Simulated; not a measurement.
# CH3GeNS: rigid scan of one bond length

How does the energy of CH3GeNS change as one bond is stretched? Wanted for CH3GeNS: a rigid scan of one bond length. SMILES: S=[C]1[NH][GeH2]1.

All numbers are computed with an electronic-structure code through its Python package. Level of theory: MP2/def2-SVP.

## Step 1: The system

Bond lengths: S1–C2 1.621 Å, C2–N3 1.523 Å, C2–Ge4 1.830 Å, N3–Ge4 1.727 Å, N3–H5 1.078 Å, Ge4–H6 1.554 Å, Ge4–H7 1.542 Å. Angles: S1–C2–N3 146.5°, S1–C2–Ge4 152.3°, N3–C2–Ge4 61.2°, C2–N3–Ge4 68.2°, C2–N3–H5 147.7°, Ge4–N3–H5 144.1°, C2–Ge4–N3 50.6°, C2–Ge4–H6 114.4°, C2–Ge4–H7 114.3°, N3–Ge4–H6 114.1°, N3–Ge4–H7 112.3°, H6–Ge4–H7 126.9°.

No structure file is read: the coordinates are typed or built in the script.

## Step 2: Script

Input file scan_ch3gens.py:

```python
"""Potential curve of CH3GeNS along one bond."""

from dataclasses import dataclass

import dft as az
import numpy as np


@dataclass(frozen=True)
class Settings:
    basis: str = "def2-SVP"
    level: str = "MP2"


cfg = Settings()


def main() -> None:
    geometry_ang = [
        ("S", [-1.8511, -1.8112, 0.5092]),
        ("C", [-0.6515, -0.7633, 0.206]),
        ("N", [0.853, -0.5516, 0.1011]),
        ("Ge", [-0.0237, 0.8981, -0.2349]),
        ("H", [1.8411, -0.9758, 0.1803]),
        ("H", [-0.033, 1.9202, 0.9352]),
        ("H", [-0.0735, 1.2157, -1.7426]),
    ]
    ch3gens = az.Crystal.molecule()
    for symbol, xyz in geometry_ang:
        ch3gens = ch3gens.atom(symbol, xyz)

    symbols = [site.symbol for site in ch3gens.cartesian_sites]
    start = np.array([site.position_ang for site in ch3gens.cartesian_sites])
    axis = (start[4] - start[2]) / np.linalg.norm(start[4] - start[2])
    moving = [4]
    lengths, energies = [0.92, 0.99, 1.08, 1.19, 1.35, 1.62, 1.94, 2.37], []
    for length in lengths:
        xyz = start.copy()
        xyz[moving] += (length - np.linalg.norm(start[4] - start[2])) * axis
        point = az.Crystal.molecule()
        for symbol, place in zip(symbols, xyz):
            point = point.atom(symbol, place.tolist())
        job = point.calculation().basis(gaussian=cfg.basis).correlation(cfg.level)
        summary = job.run().report
        energies.append(summary["free_energy_ev"])
        print(f"r = {length:6.3f} A  E = {energies[-1]:.5f} eV  <S^2> = {abs(summary['mean_field']['state']['spin_squared']):.3f}")

    print("energy above the lowest point (eV):", [round(e - min(energies), 3) for e in energies])


if __name__ == "__main__":
    main()
```

## Step 3: Running it

Started as:

```
$ python scan_ch3gens.py
```

The program printed:

```text
r =  0.920 A  E = -69852.26313 eV  <S^2> = 0.000
r =  0.990 A  E = -69852.51537 eV  <S^2> = 0.000
r =  1.080 A  E = -69852.46047 eV  <S^2> = 0.000
r =  1.190 A  E = -69852.07183 eV  <S^2> = 0.000
r =  1.350 A  E = -69851.25532 eV  <S^2> = 0.000
r =  1.620 A  E = -69849.89006 eV  <S^2> = 0.000
r =  1.940 A  E = -69848.77224 eV  <S^2> = 0.000
r =  2.370 A  E = -69848.10229 eV  <S^2> = 0.000
energy above the lowest point (eV): [0.252, 0.0, 0.055, 0.444, 1.26, 2.625, 3.743, 4.413]
```

Run time: 32 s. Hardware: 1 thread of Arm Neoverse V1, shared host; peak memory 0.32 GiB.

## Step 4: The runs side by side

From the records of these 8 runs:

| run | distance (Å) | energy from run 2 (eV) | iterations in all | CPU time (s) |
| --- | --- | --- | --- | --- |
| 1 | 0.92 | 0.2522 | 16 | 2.2 |
| 2 | 0.99 | 0.0000 | 12 | 2.2 |
| 3 | 1.08 | 0.0549 | 12 | 2.1 |
| 4 | 1.19 | 0.4435 | 12 | 2.1 |
| 5 | 1.35 | 1.2600 | 12 | 2.1 |
| 6 | 1.62 | 2.6253 | 28 | 2.8 |
| 7 | 1.94 | 3.7431 | 62 | 9 |
| 8 | 2.37 | 4.4131 | 71 | 9.4 |

## Step 5: Outcome

| quantity | value |
| --- | --- |
| runs compared | 8 |
| range of energy | 4.413 eV |
| lowest point, distance (Å) | 0.99 |

What this shows: The curve has its lowest point inside the range, at 0.99. The ends stand 0.252 and 4.41 eV above it. In CPU time, run 8 (distance 2.37) cost about 4.5 times as much as run 4 (distance 1.19). What to keep in mind:
- The rest of the molecule is held rigid at a force-field or estimated start geometry, and the basis set is modest; single-reference methods fail as a bond breaks.
- The orbitals are restricted, so S² is zero by construction.
